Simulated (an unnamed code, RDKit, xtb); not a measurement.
# C12H30NO3SiTa: ranking a sample of isomers, part 2 of 3

Which of a sample of isomers of C12H30NO3SiTa is the most stable in the gas at 298.15 K, and what are its properties? The sample is small against all isomers, and the most stable one of this formula need not be in it. One structure proposed beforehand is put among the starts (marked given), to see whether the search confirms or beats it.

xtb, the unnamed code and PySCF; isolated molecules.

### 7 Vibrations and thermal terms

The lowest few in one piece go on as finalists. In this search the thermal terms come from GFN2-xTB at its own nearest minimum. The first, c674c:

start.xyz

```xyz
48
c674c
C     -2.007245     1.058154    -2.809049
C     -0.553939     0.824766    -3.221881
C     -0.292475    -0.611586    -3.674797
C     -0.244628    -3.816797    -0.349184
C     -2.851713    -2.152718    -0.328569
C     -1.225062    -2.511328     2.278684
C     -0.534148     2.176716     2.068183
C      0.012668     1.336409     3.222296
C     -1.998376     1.868293     1.755698
C      3.486004    -0.912143     0.024757
C      3.362811    -1.921975    -1.116404
C      3.188363    -1.527656     1.391961
N     -0.193170    -0.866558     0.025422
O      0.318346     1.171050    -2.149188
O      0.269699     1.988603     0.906292
O      2.626428     0.199369    -0.214597
Si    -1.110324    -2.307942     0.399333
Ta     0.755406     0.622660    -0.357947
H     -2.153035     2.104797    -2.475449
H     -2.698478     0.861862    -3.653397
H     -2.278563     0.382705    -1.971255
H     -0.302619     1.516772    -4.058911
H     -0.521122    -1.316868    -2.848949
H      0.770688    -0.742699    -3.958867
H     -0.922416    -0.874818    -4.548203
H     -0.122352    -3.696342    -1.445275
H     -0.825111    -4.745499    -0.169159
H      0.764162    -3.954135     0.090948
H     -2.813578    -2.072701    -1.434203
H     -3.476511    -3.033217    -0.071252
H     -3.360712    -1.246410     0.059213
H     -1.763136    -3.442885     2.551667
H     -1.765160    -1.658236     2.737785
H     -0.213291    -2.554908     2.731755
H     -0.443102     3.255346     2.334423
H     -0.063288     0.256707     2.976947
H     -0.555485     1.522902     4.155992
H      1.077966     1.578475     3.408276
H     -2.355862     2.491095     0.911514
H     -2.643860     2.067672     2.634694
H     -2.108407     0.801260     1.471222
H      4.523087    -0.503467     0.032768
H      2.334279    -2.337826    -1.147755
H      3.573082    -1.435782    -2.089727
H      4.074846    -2.761635    -0.985002
H      3.889666    -2.356224     1.617007
H      2.152862    -1.926369     1.410467
H      3.280946    -0.765032     2.190781
```

Started as:

```console
$ xtb start.xyz --gfn 2 --ohess tight
```

The log of the run, shortened:

```text
[...]
         ::                     SUMMARY                     ::
         :::::::::::::::::::::::::::::::::::::::::::::::::::::
         :: total energy             -59.879555081967 Eh    ::
         :: gradient norm              0.000147876825 Eh/a0 ::
         :: HOMO-LUMO gap              3.489885014221 eV    ::
         ::.................................................::
         :: SCC energy               -60.575325741962 Eh    ::
         :: -> isotropic ES            0.147464378417 Eh    ::
         :: -> anisotropic ES          0.004650746196 Eh    ::
         :: -> anisotropic XC          0.020181923461 Eh    ::
         :: -> dispersion             -0.044652644112 Eh    ::
         :: repulsion energy           0.695770659995 Eh    ::
         :: add. restraining           0.000000000000 Eh    ::
         :: total charge               0.000000000000 e     ::
         :::::::::::::::::::::::::::::::::::::::::::::::::::::
[...]
          | TOTAL ENERGY              -59.879555082056 Eh   |
          | TOTAL ENTHALPY            -59.447632736273 Eh   |
          | TOTAL FREE ENERGY         -59.538079404395 Eh   |
          | GRADIENT NORM               0.000147849576 Eh/α |
[...]
```

### 8 Thermal terms of the finalists

As xtb prints them, at 298.15 K, with its own treatment of low modes:

| label | SMILES | spin | lowest mode (cm⁻¹) | zero-point (kcal/mol) | G − E (kcal/mol) |
| --- | --- | --- | --- | --- | --- |
| c674c | CC(C)[O][Ta](=[N][Si](C)(C)C)([O]C(C)C)[O]C(C)C | singlet | 21 | 251.5 | 214.3 |
| c674d | CC(C)[O][Ta](=[N][Si](C)(C)C)([O]C(C)C)[O]C(C)C | singlet | 20 | 251.4 | 213.6 |
| c228 | [CH3][CH2][CH2][O][Ta]([N][Si]([CH3])([CH3])[CH3])([O][CH]([CH3])[CH3])[O][CH]([CH3])[CH3] ‡ | singlet | 2 | 251.8 | 213.4 |

‡ marks the bonded skeleton alone, with all bonds drawn single: no Lewis structure was assigned that passes a check against the bond lengths.

### 9 The final energy

Single points at PBE0-D4/def2-TZVP on the refined geometries decide the order.

c674c, PBE0-D4/def2-TZVP:

input.yaml

```yaml
crystal:
  periodic: [false, false, false]
  atoms:
    - {symbol: C, position_ang: [-2.007245, 1.058154, -2.809049]}
    - {symbol: C, position_ang: [-0.553939, 0.824766, -3.221881]}
    - {symbol: C, position_ang: [-0.292475, -0.611586, -3.674797]}
    - {symbol: C, position_ang: [-0.244628, -3.816797, -0.349184]}
    - {symbol: C, position_ang: [-2.851713, -2.152718, -0.328569]}
    - {symbol: C, position_ang: [-1.225062, -2.511328, 2.278684]}
    - {symbol: C, position_ang: [-0.534148, 2.176716, 2.068183]}
    - {symbol: C, position_ang: [0.012668, 1.336409, 3.222296]}
    - {symbol: C, position_ang: [-1.998376, 1.868293, 1.755698]}
    - {symbol: C, position_ang: [3.486004, -0.912143, 0.024757]}
    - {symbol: C, position_ang: [3.362811, -1.921975, -1.116404]}
    - {symbol: C, position_ang: [3.188363, -1.527656, 1.391961]}
    - {symbol: N, position_ang: [-0.193170, -0.866558, 0.025422]}
    - {symbol: O, position_ang: [0.318346, 1.171050, -2.149188]}
    - {symbol: O, position_ang: [0.269699, 1.988603, 0.906292]}
    - {symbol: O, position_ang: [2.626428, 0.199369, -0.214597]}
    - {symbol: Si, position_ang: [-1.110324, -2.307942, 0.399333]}
    - {symbol: Ta, position_ang: [0.755406, 0.622660, -0.357947]}
    - {symbol: H, position_ang: [-2.153035, 2.104797, -2.475449]}
    - {symbol: H, position_ang: [-2.698478, 0.861862, -3.653397]}
    - {symbol: H, position_ang: [-2.278563, 0.382705, -1.971255]}
    - {symbol: H, position_ang: [-0.302619, 1.516772, -4.058911]}
    - {symbol: H, position_ang: [-0.521122, -1.316868, -2.848949]}
    - {symbol: H, position_ang: [0.770688, -0.742699, -3.958867]}
    - {symbol: H, position_ang: [-0.922416, -0.874818, -4.548203]}
    - {symbol: H, position_ang: [-0.122352, -3.696342, -1.445275]}
    - {symbol: H, position_ang: [-0.825111, -4.745499, -0.169159]}
    - {symbol: H, position_ang: [0.764162, -3.954135, 0.090948]}
    - {symbol: H, position_ang: [-2.813578, -2.072701, -1.434203]}
    - {symbol: H, position_ang: [-3.476511, -3.033217, -0.071252]}
    - {symbol: H, position_ang: [-3.360712, -1.246410, 0.059213]}
    - {symbol: H, position_ang: [-1.763136, -3.442885, 2.551667]}
    - {symbol: H, position_ang: [-1.765160, -1.658236, 2.737785]}
    - {symbol: H, position_ang: [-0.213291, -2.554908, 2.731755]}
    - {symbol: H, position_ang: [-0.443102, 3.255346, 2.334423]}
    - {symbol: H, position_ang: [-0.063288, 0.256707, 2.976947]}
    - {symbol: H, position_ang: [-0.555485, 1.522902, 4.155992]}
    - {symbol: H, position_ang: [1.077966, 1.578475, 3.408276]}
    - {symbol: H, position_ang: [-2.355862, 2.491095, 0.911514]}
    - {symbol: H, position_ang: [-2.643860, 2.067672, 2.634694]}
    - {symbol: H, position_ang: [-2.108407, 0.801260, 1.471222]}
    - {symbol: H, position_ang: [4.523087, -0.503467, 0.032768]}
    - {symbol: H, position_ang: [2.334279, -2.337826, -1.147755]}
    - {symbol: H, position_ang: [3.573082, -1.435782, -2.089727]}
    - {symbol: H, position_ang: [4.074846, -2.761635, -0.985002]}
    - {symbol: H, position_ang: [3.889666, -2.356224, 1.617007]}
    - {symbol: H, position_ang: [2.152862, -1.926369, 1.410467]}
    - {symbol: H, position_ang: [3.280946, -0.765032, 2.190781]}
basis:
  gaussian:
    orbitals: def2-TZVP
hamiltonian:
  xc: {name: PBE0}
  dispersion: d4
```

Started as:

```console
$ dft run input.yaml --threads 8 --pin off --max-ram 20880MiB --events-out events.jsonl --progress --plain --runs-dir runs
```

The log of the run, shortened:

```text
Warning: RAYON_NUM_THREADS=8 ignored (pool sized by the plan → 8); use --threads N
Functional definition: PBE0
  name "PBE0"
[...]
4764 factors; their error is unknown
[...]
mean field -29982.59889197 eV, -1101.8401863443 hartree, gradient 4.8e-5 eV, S^2 0.000000; 0 other end points of the search recorded, 0 dependent functions left out
reference -29982.59895793 eV, -1101.8401887682 hartree; 80, 80 occupied and 673, 673 virtual orbitals, 4764 factors
Total energy: -29983.94381733 eV, -1101.8896114397 hartree
```

Run time: 38 s. Hardware: 8 threads of Intel Xeon Platinum 8375C at 2.90GHz (Ice Lake), shared host; peak memory 5 GiB.

### 10 c674d at PBE0-D4/def2-TZVP

input.yaml

```yaml
basis:
  gaussian:
    orbitals: def2-TZVP
crystal:
  periodic: [false, false, false]
  atoms:
    - {symbol: C, position_ang: [-1.730470, 2.982677, -0.388639]}
    - {symbol: C, position_ang: [-1.183955, 2.307745, -1.646546]}
    - {symbol: C, position_ang: [-2.166926, 1.308257, -2.255135]}
    - {symbol: C, position_ang: [-2.073122, 0.235505, 3.392988]}
    - {symbol: C, position_ang: [-1.299345, -2.634572, 2.536662]}
    - {symbol: C, position_ang: [-3.431540, -1.053135, 0.935337]}
    - {symbol: C, position_ang: [2.529692, -1.627143, -1.977708]}
    - {symbol: C, position_ang: [2.998769, -0.479048, -2.874531]}
    - {symbol: C, position_ang: [3.647813, -2.172443, -1.088801]}
    - {symbol: C, position_ang: [2.381118, 1.423027, 2.269275]}
    - {symbol: C, position_ang: [2.379920, 0.148407, 3.112040]}
    - {symbol: C, position_ang: [1.370308, 2.458488, 2.760891]}
    - {symbol: N, position_ang: [-0.563744, -0.276999, 0.882262]}
    - {symbol: O, position_ang: [0.055307, 1.660828, -1.357081]}
    - {symbol: O, position_ang: [1.436167, -1.222293, -1.167381]}
    - {symbol: O, position_ang: [2.123733, 1.111802, 0.899239]}
    - {symbol: Si, position_ang: [-1.815205, -0.923195, 1.914193]}
    - {symbol: Ta, position_ang: [0.766128, 0.306185, -0.193804]}
    - {symbol: H, position_ang: [-1.942550, 2.217341, 0.386771]}
    - {symbol: H, position_ang: [-0.990585, 3.697989, 0.022841]}
    - {symbol: H, position_ang: [-2.666342, 3.535043, -0.607559]}
    - {symbol: H, position_ang: [-0.950670, 3.091032, -2.404487]}
    - {symbol: H, position_ang: [-2.410413, 0.514656, -1.518708]}
    - {symbol: H, position_ang: [-1.729929, 0.829597, -3.153983]}
    - {symbol: H, position_ang: [-3.110058, 1.809877, -2.552088]}
    - {symbol: H, position_ang: [-2.341882, 1.256310, 3.050736]}
    - {symbol: H, position_ang: [-2.886404, -0.128637, 4.054965]}
    - {symbol: H, position_ang: [-1.149109, 0.315050, 4.001727]}
    - {symbol: H, position_ang: [-1.139104, -3.326706, 1.684826]}
    - {symbol: H, position_ang: [-2.069312, -3.076162, 3.203189]}
    - {symbol: H, position_ang: [-0.348005, -2.573130, 3.104262]}
    - {symbol: H, position_ang: [-3.771032, -0.052372, 0.597584]}
    - {symbol: H, position_ang: [-4.241261, -1.498038, 1.550450]}
    - {symbol: H, position_ang: [-3.294075, -1.687536, 0.035821]}
    - {symbol: H, position_ang: [2.156482, -2.453975, -2.626944]}
    - {symbol: H, position_ang: [3.393451, 0.360257, -2.261330]}
    - {symbol: H, position_ang: [2.161903, -0.095055, -3.491549]}
    - {symbol: H, position_ang: [3.808745, -0.808424, -3.556467]}
    - {symbol: H, position_ang: [4.486134, -2.566466, -1.698318]}
    - {symbol: H, position_ang: [4.041699, -1.369246, -0.430949]}
    - {symbol: H, position_ang: [3.266029, -2.990115, -0.446534]}
    - {symbol: H, position_ang: [3.400795, 1.872255, 2.294443]}
    - {symbol: H, position_ang: [3.115942, -0.581031, 2.718782]}
    - {symbol: H, position_ang: [1.375234, -0.322126, 3.087037]}
    - {symbol: H, position_ang: [2.639025, 0.370482, 4.166824]}
    - {symbol: H, position_ang: [0.345909, 2.032802, 2.727488]}
    - {symbol: H, position_ang: [1.395066, 3.361859, 2.119540]}
    - {symbol: H, position_ang: [1.589069, 2.764622, 3.803736]}
hamiltonian:
  xc: pbe0
  dispersion: d4
```

Started as:

```console
$ dft run input.yaml --threads 8 --pin off --max-ram 20880MiB --events-out events.jsonl --progress --plain --runs-dir runs
```

The log of the run, shortened:

```text
Warning: RAYON_NUM_THREADS=8 ignored (pool sized by the plan → 8); use --threads N
[... 2 set-up lines as earlier in the session ...]
[...]
4764 factors; their error is unknown
[...]
mean field -29982.48500662 eV, -1101.8360011350 hartree, gradient 5.5e-5 eV, S^2 0.000000; 0 other end points of the search recorded, 0 dependent functions left out
reference -29982.48507476 eV, -1101.8360036393 hartree; 80, 80 occupied and 673, 673 virtual orbitals, 4764 factors
Total energy: -29983.76975013 eV, -1101.8832145881 hartree
```

Wall time 38 s (8 threads of Intel Xeon Platinum 8375C at 2.90GHz (Ice Lake), shared host); peak memory 4.9 GiB.

### 11 Putting it together

Energies in kcal/mol from c674c; G adds the thermal terms to the PBE0-D4/def2-TZVP energy. The columns left of the relaxed level are at the tight-binding geometries.

| label | SMILES | spin | GFN2-xTB | r2SCAN-D4/def2-SVP | PBE-D3(BJ)/def2-SVP | PBE0-D4/def2-TZVP | G | share at equilibrium |
| --- | --- | --- | --- | --- | --- | --- | --- | --- |
| c674c | CC(C)[O][Ta](=[N][Si](C)(C)C)([O]C(C)C)[O]C(C)C | singlet | 0.0 | 0.0 | 0.0 | 0.0 | 0.0 | 99.7 % |
| c674d | CC(C)[O][Ta](=[N][Si](C)(C)C)([O]C(C)C)[O]C(C)C | singlet | 1.6 | 6.4 | 4.2 | 4.0 | 3.4 | 0.3 % |
| c228 | [CH3][CH2][CH2][O][Ta]([N][Si]([CH3])([CH3])[CH3])([O][CH]([CH3])[CH3])[O][CH]([CH3])[CH3] ‡ | singlet | 5.9 | 10.6 | 7.7 | 7.8 | 6.9 | < 0.1 % |

‡ marks the bonded skeleton alone, with all bonds drawn single: no Lewis structure was assigned that passes a check against the bond lengths.

Lowest found: c674c, `CC(C)[O][Ta](=[N][Si](C)(C)C)([O]C(C)C)[O]C(C)C`, a singlet. Some bond lengths: C1–C2 1.529 Å, C2–C3 1.529 Å, C7–C8 1.529 Å, C7–C9 1.529 Å, C10–C11 1.529 Å, C10–C12 1.529 Å, C2–O14 1.425 Å, C7–O15 1.425 Å, C10–O16 1.425 Å, C4–Si17 1.894 Å, C5–Si17 1.894 Å, C6–Si17 1.894 Å, N13–Si17 1.749 Å, N13–Ta18 1.807 Å, O14–Ta18 1.924 Å, O15–Ta18 1.924 Å. Some angles: C1–C2–C3 112.7°, C1–C2–O14 110.0°, C3–C2–O14 110.3°, C8–C7–C9 112.7°, C8–C7–O15 109.9°, C9–C7–O15 110.3°, C11–C10–C12 112.7°, C11–C10–O16 109.9°, C12–C10–O16 110.3°, C2–O14–Ta18 140.4°.

```xyz
48

C    -2.0072    1.0582   -2.8090
C    -0.5539    0.8248   -3.2219
C    -0.2925   -0.6116   -3.6748
C    -0.2446   -3.8168   -0.3492
C    -2.8517   -2.1527   -0.3286
C    -1.2251   -2.5113    2.2787
C    -0.5341    2.1767    2.0682
C     0.0127    1.3364    3.2223
C    -1.9984    1.8683    1.7557
C     3.4860   -0.9121    0.0248
C     3.3628   -1.9220   -1.1164
C     3.1884   -1.5277    1.3920
N    -0.1932   -0.8666    0.0254
O     0.3183    1.1710   -2.1492
O     0.2697    1.9886    0.9063
O     2.6264    0.1994   -0.2146
Si   -1.1103   -2.3079    0.3993
Ta    0.7554    0.6227   -0.3579
H    -2.1530    2.1048   -2.4754
H    -2.6985    0.8619   -3.6534
H    -2.2786    0.3827   -1.9713
H    -0.3026    1.5168   -4.0589
H    -0.5211   -1.3169   -2.8489
H     0.7707   -0.7427   -3.9589
H    -0.9224   -0.8748   -4.5482
H    -0.1224   -3.6963   -1.4453
H    -0.8251   -4.7455   -0.1692
H     0.7642   -3.9541    0.0909
H    -2.8136   -2.0727   -1.4342
H    -3.4765   -3.0332   -0.0713
H    -3.3607   -1.2464    0.0592
H    -1.7631   -3.4429    2.5517
H    -1.7652   -1.6582    2.7378
H    -0.2133   -2.5549    2.7318
H    -0.4431    3.2553    2.3344
H    -0.0633    0.2567    2.9769
H    -0.5555    1.5229    4.1560
H     1.0780    1.5785    3.4083
H    -2.3559    2.4911    0.9115
H    -2.6439    2.0677    2.6347
H    -2.1084    0.8013    1.4712
H     4.5231   -0.5035    0.0328
H     2.3343   -2.3378   -1.1478
H     3.5731   -1.4358   -2.0897
H     4.0748   -2.7616   -0.9850
H     3.8897   -2.3562    1.6170
H     2.1529   -1.9264    1.4105
H     3.2809   -0.7650    2.1908
```

### 12 Density, orbitals and dipole (PBE0/def2-SVP)

input.yaml

```yaml
basis:
  gaussian:
    orbitals: def2-SVP
crystal:
  periodic: [false, false, false]
  atoms:
    - {symbol: C, position_ang: [-2.007245, 1.058154, -2.809049]}
    - {symbol: C, position_ang: [-0.553939, 0.824766, -3.221881]}
    - {symbol: C, position_ang: [-0.292475, -0.611586, -3.674797]}
    - {symbol: C, position_ang: [-0.244628, -3.816797, -0.349184]}
    - {symbol: C, position_ang: [-2.851713, -2.152718, -0.328569]}
    - {symbol: C, position_ang: [-1.225062, -2.511328, 2.278684]}
    - {symbol: C, position_ang: [-0.534148, 2.176716, 2.068183]}
    - {symbol: C, position_ang: [0.012668, 1.336409, 3.222296]}
    - {symbol: C, position_ang: [-1.998376, 1.868293, 1.755698]}
    - {symbol: C, position_ang: [3.486004, -0.912143, 0.024757]}
    - {symbol: C, position_ang: [3.362811, -1.921975, -1.116404]}
    - {symbol: C, position_ang: [3.188363, -1.527656, 1.391961]}
    - {symbol: N, position_ang: [-0.193170, -0.866558, 0.025422]}
    - {symbol: O, position_ang: [0.318346, 1.171050, -2.149188]}
    - {symbol: O, position_ang: [0.269699, 1.988603, 0.906292]}
    - {symbol: O, position_ang: [2.626428, 0.199369, -0.214597]}
    - {symbol: Si, position_ang: [-1.110324, -2.307942, 0.399333]}
    - {symbol: Ta, position_ang: [0.755406, 0.622660, -0.357947]}
    - {symbol: H, position_ang: [-2.153035, 2.104797, -2.475449]}
    - {symbol: H, position_ang: [-2.698478, 0.861862, -3.653397]}
    - {symbol: H, position_ang: [-2.278563, 0.382705, -1.971255]}
    - {symbol: H, position_ang: [-0.302619, 1.516772, -4.058911]}
    - {symbol: H, position_ang: [-0.521122, -1.316868, -2.848949]}
    - {symbol: H, position_ang: [0.770688, -0.742699, -3.958867]}
    - {symbol: H, position_ang: [-0.922416, -0.874818, -4.548203]}
    - {symbol: H, position_ang: [-0.122352, -3.696342, -1.445275]}
    - {symbol: H, position_ang: [-0.825111, -4.745499, -0.169159]}
    - {symbol: H, position_ang: [0.764162, -3.954135, 0.090948]}
    - {symbol: H, position_ang: [-2.813578, -2.072701, -1.434203]}
    - {symbol: H, position_ang: [-3.476511, -3.033217, -0.071252]}
    - {symbol: H, position_ang: [-3.360712, -1.246410, 0.059213]}
    - {symbol: H, position_ang: [-1.763136, -3.442885, 2.551667]}
    - {symbol: H, position_ang: [-1.765160, -1.658236, 2.737785]}
    - {symbol: H, position_ang: [-0.213291, -2.554908, 2.731755]}
    - {symbol: H, position_ang: [-0.443102, 3.255346, 2.334423]}
    - {symbol: H, position_ang: [-0.063288, 0.256707, 2.976947]}
    - {symbol: H, position_ang: [-0.555485, 1.522902, 4.155992]}
    - {symbol: H, position_ang: [1.077966, 1.578475, 3.408276]}
    - {symbol: H, position_ang: [-2.355862, 2.491095, 0.911514]}
    - {symbol: H, position_ang: [-2.643860, 2.067672, 2.634694]}
    - {symbol: H, position_ang: [-2.108407, 0.801260, 1.471222]}
    - {symbol: H, position_ang: [4.523087, -0.503467, 0.032768]}
    - {symbol: H, position_ang: [2.334279, -2.337826, -1.147755]}
    - {symbol: H, position_ang: [3.573082, -1.435782, -2.089727]}
    - {symbol: H, position_ang: [4.074846, -2.761635, -0.985002]}
    - {symbol: H, position_ang: [3.889666, -2.356224, 1.617007]}
    - {symbol: H, position_ang: [2.152862, -1.926369, 1.410467]}
    - {symbol: H, position_ang: [3.280946, -0.765032, 2.190781]}
hamiltonian:
  xc: {name: PBE0}
output:
  forces: true
  orbitals: {seedname: orbitals}
```

Started as:

```console
$ dft run input.yaml --threads 8 --pin off --max-ram 20880MiB --events-out events.jsonl --progress --plain --runs-dir runs
```

The log of the run, shortened:

```text
Warning: RAYON_NUM_THREADS=8 ignored (pool sized by the plan → 8); use --threads N
[... 2 set-up lines as earlier in the session ...]
[...]
4337 factors; integrals over basis functions are off by at most 1.2e-3 eV
[...]
mean field -29956.93333262 eV, -1100.8969944351 hartree, gradient 1.3e-5 eV, S^2 0.000000; 0 other end points of the search recorded, 0 dependent functions left out
[...]
Atom 43 at     3.573082    -1.435782    -2.089727 Å, force    -0.040046    -0.109409     0.238361 eV/Å
Atom 44 at     4.074846    -2.761635    -0.985002 Å, force    -0.164291     0.205483    -0.024837 eV/Å
Atom 45 at     3.889666    -2.356224     1.617007 Å, force    -0.159946     0.200587    -0.060708 eV/Å
Atom 46 at     2.152862    -1.926369     1.410467 Å, force     0.263852     0.094895    -0.000958 eV/Å
Atom 47 at     3.280946    -0.765032     2.190781 Å, force    -0.009165    -0.179140    -0.197101 eV/Å
Dipole moment:    -0.129942    -0.201858     0.053048 e Å
```

Wall time 20 s (8 threads of Intel Xeon Platinum 8375C at 2.90GHz (Ice Lake), shared host); peak memory 3.1 GiB.

### 13 The cation at the same geometry (PBE0/def2-SVP)

Edit input.yaml of step 12 so:

```diff
@@ -1,4 +1,3 @@
 basis:
-  gaussian:
-    orbitals: def2-SVP
+  gaussian: {orbitals: def2-SVP}
 crystal:
@@ -18,3 +17,3 @@
     - {symbol: C, position_ang: [3.188363, -1.527656, 1.391961]}
-    - {symbol: N, position_ang: [-0.193170, -0.866558, 0.025422]}
+    - {symbol: "N", position_ang: [-0.193170, -0.866558, 0.025422]}
     - {symbol: O, position_ang: [0.318346, 1.171050, -2.149188]}
@@ -54,6 +53,4 @@
     - {symbol: H, position_ang: [3.280946, -0.765032, 2.190781]}
-hamiltonian:
-  xc: {name: PBE0}
-output:
-  forces: true
-  orbitals: {seedname: orbitals}
+hamiltonian: {xc: pbe0}
+magnetization: {spin_polarized: true, initial_magnetization: 1}
+total_charge: 1
```

Started as:

```console
$ dft run input.yaml --threads 8 --pin off --max-ram 20880MiB --events-out events.jsonl --progress --plain --runs-dir runs
```

The log of the run, shortened:

```text
Warning: RAYON_NUM_THREADS=8 ignored (pool sized by the plan → 8); use --threads N
[... 2 set-up lines as earlier in the session ...]
[...]
4337 factors; integrals over basis functions are off by at most 1.2e-3 eV
[...]
mean field -29948.53484508 eV, -1100.5883557106 hartree, gradient 2.7e-6 eV, S^2 0.759313; 16 other end points of the search recorded, 0 dependent functions left out
reference -29948.53490560 eV, -1100.5883579346 hartree; 80, 79 occupied and 344, 345 virtual orbitals, 4337 factors
Total energy: -29948.53490560 eV, -1100.5883579346 hartree
```

It took 6.1 min on 8 threads of Intel Xeon Platinum 8375C at 2.90GHz (Ice Lake), shared host; peak memory 4.8 GiB.

Difference from the parent: 8.40 eV.

(Continued in part 3 of 3.)
